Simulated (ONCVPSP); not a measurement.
# Pseudopotential generation for aluminium: ONCV, PBEsol

Aim: build the potential from the settings below, then test how well it stands in for the atom: other configurations, scattering, ghost states and the plane-wave cutoff that it needs.

The numbers are computed with ONCVPSP 4.0.1.1 (patched build) (PBEsol, scalar-relativistic, spin-unpolarised reference atom).

**1. Settings**

The settings as typed:

| Property | Result |
| --- | --- |
| element | aluminium (Al, Z = 13) |
| type | optimised norm-conserving Vanderbilt (ONCV) |
| frozen core | [Ne] |
| valence charge | 3 |
| reference configuration | 3s2 3p1 |
| partial waves | 3s: rc 1.65 bohr, ncon 4, nbas 8, qcut 5.1 1/bohr, 2 projectors, debl 0.4 Ha; 3p: rc 2.65 bohr, ncon 4, nbas 7, qcut 3.5 1/bohr, 1 projector; d scattering state at 0.07 Ha: rc 2.75 bohr, ncon 3, nbas 7, qcut 4.1 1/bohr, 1 projector |
| local potential | polynomial inside 1.25 bohr (lpopt 5, dvloc0 2 Ha) |
| core correction | Teter function, fcfact 5, rcfact 1.5 |

An earlier all-electron run gives the scale for the radii.

All-electron outer shells of the reference configuration (PBEsol, scalar-relativistic, ld1.x):

```tsv
shell	level (eV)	outermost node (bohr)	outermost maximum (bohr)
2s	-107.85	0.16	0.50
2p	-69.54	–	0.43
3s	-7.71	0.80	2.09
3p	-2.69	0.82	2.64
```

**2. Generating the potential**

Al.dat

```
# ATOM AND REFERENCE CONFIGURATION
# atsym  z   nc   nv     iexc    psfile
  Al 13.00    3    2  -116133      upf
#
#   n    l    f
    1    0    2.00
    2    0    2.00
    2    1    6.00
    3    0    2.00
    3    1    1.00
#
# PSEUDOPOTENTIAL AND OPTIMIZATION
# lmax
    2
#
#   l,   rc,      ep,       ncon, nbas, qcut
    0    1.65    0.00    4    8    5.10
    1    2.65    0.00    4    7    3.50
    2    2.75    0.07    3    7    4.10
#
# LOCAL POTENTIAL
# lloc, lpopt,  rc(5),   dvloc0
    4    5    1.25    2.00
#
# VANDERBILT-KLEINMAN-BYLANDER PROJECTORs
# l, nproj, debl
    0    2    0.40
    1    1    2.10
    2    1    2.50
#
# MODEL CORE CHARGE
# icmod, fcfact, rcfact
    3    5.00    1.50
#
# LOG DERIVATIVE ANALYSIS
# epsh1, epsh2, depsh
   -2.00    5.00    0.02
#
# OUTPUT GRID
# rlmax, drl
    6.00    0.01
#
# TEST CONFIGURATIONS
# ncnf
    4
# nvcnf
#   n    l    f
    2
    3    0    2.00
    3    1    0.00
#
    2
    3    0    1.00
    3    1    0.00
#
    2
    3    0    2.00
    3    1    0.50
#
    2
    3    0    0.00
    3    1    3.00
#
```

Command:

```
$ oncvpsp.x < Al.dat > Al.out
```

The output, Al.out (without the consistency checks and plot data):

```text
ONCVPSP  (Optimized Norm-Conservinng Vanderbilt PSeudopotential)
scalar-relativistic version 4.0.1.1, modified

#   n    l    f        energy (Ha)
    1    0    2.00    -5.5411865E+01
    2    0    2.00    -3.9633103E+00
    2    1    6.00    -2.5555277E+00
    3    0    2.00    -2.8352285E-01
    3    1    1.00    -9.8840271E-02

Reference configufation results
  iterations    25
  all-electron total energy (Ha)   -2.42196117D+02

Begin loop to  construct optimized pseudo wave functions
and semi-local pseudopoentials for all angular momenta

   Wellstate for l =  0  n =  4
     eigenvalue =   0.1165
     asymptotic potential =   0.6165
     half-point radius =  9.3301

Calculating optimized projector #   1

 for l=   0

    Fraction of norm inside rc  0.176327
    Optimizing pswf for qcut=   5.10 a_B^-1,  ecut=  13.01 Ha
    Residual kinetic energy error=  7.15D-05 Ha

    Energy error per electron        Cutoff
         Ha          eV             Ha
         0.01000     0.27211        3.40
         0.00100     0.02721        5.49
         0.00010     0.00272       11.50
         0.00001     0.00027       57.84

Calculating optimized projector #   2

 for l=   0

    Fraction of norm inside rc  0.061260
    Optimizing pswf for qcut=   5.10 a_B^-1,  ecut=  13.01 Ha
    Residual kinetic energy error=  2.59D-05 Ha

    Energy error per electron        Cutoff
         Ha          eV             Ha
         0.01000     0.27211        3.27
         0.00100     0.02721        6.11
         0.00010     0.00272        8.97
         0.00001     0.00027       51.84

Calculating optimized projector #   1

 for l=   1

    Fraction of norm inside rc  0.346058
    Optimizing pswf for qcut=   3.49 a_B^-1,  ecut=   6.11 Ha
    Residual kinetic energy error=  1.04D-05 Ha

    Energy error per electron        Cutoff
         Ha          eV             Ha
         0.01000     0.27211        1.26
         0.00100     0.02721        2.05
         0.00010     0.00272        2.91
         0.00001     0.00027        6.26

   Wellstate for l =  2  n =  3
     eigenvalue =   0.0700
     asymptotic potential =   0.5700
     half-point radius = 14.4323

Calculating optimized projector #   1

 for l=   2

    Fraction of norm inside rc  0.064102
    Optimizing pswf for qcut=   4.10 a_B^-1,  ecut=   8.41 Ha
    Residual kinetic energy error=  1.08D-06 Ha

    Energy error per electron        Cutoff
         Ha          eV             Ha
         0.01000     0.27211        1.27
         0.00100     0.02721        3.37
         0.00010     0.00272        5.36
         0.00001     0.00027        6.95

Construct Vanderbilt / Kleinmman-Bylander projectors

B matrix Hermiticity error, ll=   0
   1   2    7.0499E-06

  Orthonormal projector coefficients -7.4607E+00  2.0125E+00

Model core correction analysis
  based on d2Exc/dn_idn_j

d2excae - all-electron derivatives

   -3.746766D-02   -2.794587D-02
   -2.794506D-02   -2.897847D-02

d2excps - pseudofunction derivatives with no core correction

   -4.020603D-02   -2.908385D-02
   -2.908503D-02   -2.934603D-02

rms 2nd derivative error    1.599085E-03

rmatch, rhocmatch    1.4031    0.3470

Teter function model core charge with specified parameters

d2excps - pseudofunction derivatives with core correction

   -3.402159D-02   -2.648042D-02
   -2.647854D-02   -2.841693D-02

rms 2nd derivative error    2.030330E-03

Pseudoatom total energy   -1.962180

Diagnostic tests using Vanderbilt-Kleinman-Bylander pseudopotentials
  1 or more projectors used as specified by nproj input data

   l    rcore       rmatch      e in        delta e   norm test  slope test

   0   1.6589155   1.7092837  -0.2835229   0.0000000   1.0000185   1.0000133
   0   1.6589155   1.7092837   0.1164771   0.0000040   1.0000740   1.0000740

   1   2.6611217   2.7419191  -0.0988403  -0.0000001   1.0000005   1.0000189

   2   2.7583706   2.8421207   0.0700000  -0.0000190   1.0000057   1.0000057

 Testing for bound ghosts
   n   l    E NL Schr. Eq   E Basis Diag.   E Cutoff

       0                       -3.284761     94.35  WARNING - GHOST(-)
   1   0       -0.283523       -0.259357     94.35

   2   1       -0.098840       -0.093969     21.60

 Testing for highly-localized positive-energy ghosts
       l    <radius>/rc     E Basis Diag.   E Cutoff

Test configuration 0

   n   l     f        eae           eps        diff
   1   0  2.0000  -55.41186529
   2   0  2.0000   -3.96331035
   2   1  6.0000   -2.55552771
   3   0  2.0000   -0.28352285   -0.28352282    3.51D-08
   3   1  1.0000   -0.09884027   -0.09884036   -9.19D-08

    Total energies and differences
      AE_ref= -2.42196117D+02  AE_tst= -2.42196117D+02  dif=  0.00D+00
      PS_ref= -1.96218011D+00  PS_tst= -1.96218011D+00  dif= -6.66D-16
      PSP excitation error=  6.66D-16

Test configuration 1

   n   l     f        eae           eps        diff
   1   0  2.0000  -55.72368339
   2   0  2.0000   -4.26961474
   2   1  6.0000   -2.86222184
   3   0  2.0000   -0.54295255   -0.54302076   -6.82D-05

    Total energies and differences
      AE_ref= -2.42196117D+02  AE_tst= -2.41985320D+02  dif=  2.11D-01
      PS_ref= -1.96218011D+00  PS_tst= -1.75148198D+00  dif=  2.11D-01
      PSP excitation error=  9.90D-05

Test configuration 2

   n   l     f        eae           eps        diff
   1   0  2.0000  -56.18811980
   2   0  2.0000   -4.72014152
   2   1  6.0000   -3.31272871
   3   0  1.0000   -0.86914416   -0.87374990   -4.61D-03

    Total energies and differences
      AE_ref= -2.42196117D+02  AE_tst= -2.41280807D+02  dif=  9.15D-01
      PS_ref= -1.96218011D+00  PS_tst= -1.04518406D+00  dif=  9.17D-01
      PSP excitation error= -1.69D-03

Test configuration 3

   n   l     f        eae           eps        diff
   1   0  2.0000  -55.55473563
   2   0  2.0000   -4.10429353
   2   1  6.0000   -2.69666388
   3   0  2.0000   -0.40633757   -0.40627578    6.18D-05
   3   1  0.5000   -0.20858053   -0.20845923    1.21D-04

    Total energies and differences
      AE_ref= -2.42196117D+02  AE_tst= -2.42119915D+02  dif=  7.62D-02
      PS_ref= -1.96218011D+00  PS_tst= -1.88600306D+00  dif=  7.62D-02
      PSP excitation error=  2.56D-05

Test configuration 4

   n   l     f        eae           eps        diff
   1   0  2.0000  -55.54393606
   2   0  2.0000   -4.09229561
   2   1  6.0000   -2.68346535
   3   1  3.0000   -0.14210431   -0.14232096   -2.17D-04

    Total energies and differences
      AE_ref= -2.42196117D+02  AE_tst= -2.41813724D+02  dif=  3.82D-01
      PS_ref= -1.96218011D+00  PS_tst= -1.57882330D+00  dif=  3.83D-01
      PSP excitation error= -9.64D-04
```

Wall time 4.2 s (1 thread of Neoverse-N1, shared host).

All-electron and pseudo partial waves u(r) = r·R(r), from the program's wave files:

```tsv
r (bohr)	3s AE	3s PS	3p AE	3p PS
0.138	0.0494	0.0188	-0.1113	0.0045
0.275	-0.2053	0.0420	-0.2020	0.0176
0.413	-0.2952	0.0725	-0.2087	0.0392
0.550	-0.2441	0.1114	-0.1595	0.0683
0.688	-0.1205	0.1612	-0.0822	0.1043
0.825	0.0264	0.2216	0.0045	0.1454
0.963	0.1720	0.2906	0.0918	0.1906
1.100	0.3012	0.3625	0.1732	0.2377
1.238	0.4106	0.4347	0.2475	0.2859
1.375	0.4979	0.5037	0.3127	0.3329
1.513	0.5656	0.5660	0.3697	0.3782
1.650	0.6148	0.6148	0.4181	0.4198
1.788	0.6480	0.6480	0.4586	0.4573
1.925	0.6668	0.6668	0.4910	0.4891
2.062	0.6736	0.6736	0.5162	0.5148
2.200	0.6707	0.6707	0.5351	0.5344
2.338	0.6597	0.6597	0.5479	0.5477
2.475	0.6426	0.6426	0.5556	0.5555
2.613	0.6206	0.6205	0.5587	0.5587
2.750	0.5952	0.5952	0.5578	0.5578
2.888	0.5672	0.5672	0.5536	0.5536
3.025	0.5379	0.5379	0.5465	0.5465
3.162	0.5078	0.5078	0.5371	0.5371
3.300	0.4772	0.4772	0.5256	0.5256
3.438	0.4468	0.4468	0.5125	0.5125
3.575	0.4173	0.4173	0.4982	0.4982
```

Densities times 4π (e/bohr³); a dash where the program caps the true core:

```tsv
r (bohr)	pseudo valence	true core	model core
0.138	0.03809	–	1.712
0.413	0.0706	–	1.536
0.688	0.1328	–	1.233
0.963	0.2213	–	0.8824
1.238	0.2999	0.8697	0.5579
1.513	0.3424	0.1896	0.3078
1.788	0.3281	0.04271	0.1452
2.062	0.2758	0.009945	0.05689
2.338	0.2141	0.002344	0.01728
2.613	0.1585	0.0005654	0.003635
2.888	0.1139	0.0001387	0.0003641
3.162	0.08044	3.458e-05	1.171e-07
3.438	0.05601	8.664e-06	3.496e-05
```

**3. Transferability, from the output's test configurations**

The tests as a table, with energies relative to 3s2 3p1.

```tsv
valence configuration	charge	ΔE all-electron (eV)	error AE − PS (meV)
3s2 3p0	+1	5.736	+2.7
3s1 3p0	+2	24.907	-46
3s2 3p0.5	+0.5	2.074	+0.7
3s0 3p3	0	10.405	-26
```

**4. Scattering by logarithmic derivatives**

Taken from the files of the generation run. The phase is arctan(r·R′/R) of the radial function R, unwrapped, with energies in Ha. A pole is an energy at which the radial function vanishes at the test radius. The pseudo phase is shifted by a multiple of π to meet the all-electron one at the reference energy. Levels narrower than the energy grid can be missing from the poles. The last column is the largest difference on the grid between −0.5 and +0.5 Ha.

| channel | radius (bohr) | reference (Ha) | poles AE | poles PS | window around the reference with phases within 0.05 rad (Ha) | largest difference near zero (rad) |
| --- | --- | --- | --- | --- | --- | --- |
| s | 1.68 | -0.28 | 3.01 | 3.05 | the whole range | 0.000 |
| p | 2.69 | -0.10 | 0.67, 3.78 | 0.63, 2.87 | below 1.0 | 0.005 |
| d | 2.79 | 0.07 | 0.98, 3.39 | 1.03, 3.91 | below 1.3 | 0.003 |

Phases (rad) along the scan:

```tsv
E (Ha)	p AE	p PS	s AE	s PS
-1.98	1.321	1.320	1.071	1.075
-1.62	1.281	1.279	0.969	0.971
-1.26	1.215	1.213	0.811	0.812
-0.90	1.088	1.085	0.550	0.550
-0.54	0.733	0.729	0.123	0.123
-0.18	-0.525	-0.525	-0.409	-0.409
0.18	-1.292	-1.295	-0.825	-0.825
0.54	-1.520	-1.530	-1.079	-1.079
0.90	-1.655	-1.686	-1.234	-1.234
1.26	-1.810	-1.944	-1.335	-1.335
1.62	-2.202	-3.470	-1.407	-1.406
1.98	-3.767	-4.424	-1.461	-1.460
2.34	-4.386	-4.597	-1.505	-1.503
2.70	-4.546	-4.681	-1.542	-1.540
3.06	-4.622	-4.745	-1.575	-1.572
3.42	-4.672	-4.816	-1.606	-1.602
3.78	-4.712	-4.936	-1.637	-1.631
4.14	-4.750	-5.355	-1.670	-1.660
4.50	-4.792	-7.161	-1.707	-1.692
4.86	-4.852	-7.598	-1.750	-1.729
```

**5. Plane-wave cutoff and ghosts**

From the same output: the cutoffs (Ha) at which the residual kinetic energy of the hardest occupied pseudo-wave falls to 1 and 0.1 mHa per electron are 5.5 Ha and 12 Ha.

The program's own ghost test: GHOST(-) flagged for s at -89.4 eV; no localised positive-energy state flagged.

Cutoff (Ha) at which the first wave of each channel reaches a given error (Ha per electron):

```tsv
error	s	p	d
1.0e-02	3.4	1.3	1.3
3.2e-03	4.6	1.6	2.2
1.0e-03	5.5	2.1	3.4
3.2e-04	6.7	2.5	4.5
1.0e-04	11.5	2.9	5.4
3.2e-05	34.2	4.8	6.3
1.0e-05	57.8	6.3	7.0
```

**6. Outcome**

```
                                                quantity                 value
  cutoffs for 1 and 0.1 mHa per electron, occupied waves      5.5 Ha and 12 Ha
                                            bound ghosts        s at -89.38 eV
                                          GHOST(+) flags    none at low energy
                            largest test error (AE − PS)  -46 meV, for 3s1 3p0
largest phase difference near zero energy, channels read             0.005 rad
 rms error of d²Exc/dn², without and with the model core     1.60 and 2.03 mHa
```

In words: It has a bound ghost (s), a state that the atom doesn't have, and that rules the file out. By total energies transferability is fair: the largest error is 46 meV on 24.9 eV, for 3s1 3p0. The potential is soft on the atom at that tolerance: the looser tolerance needs 5.5 Ha. At the looser tolerance the 3s wave is the slowest; 3p needs 2 Ha. Near zero energy the phases of the channels with partial waves agree within 0.005 rad. All of this concerns the isolated atom, not yet a solid.
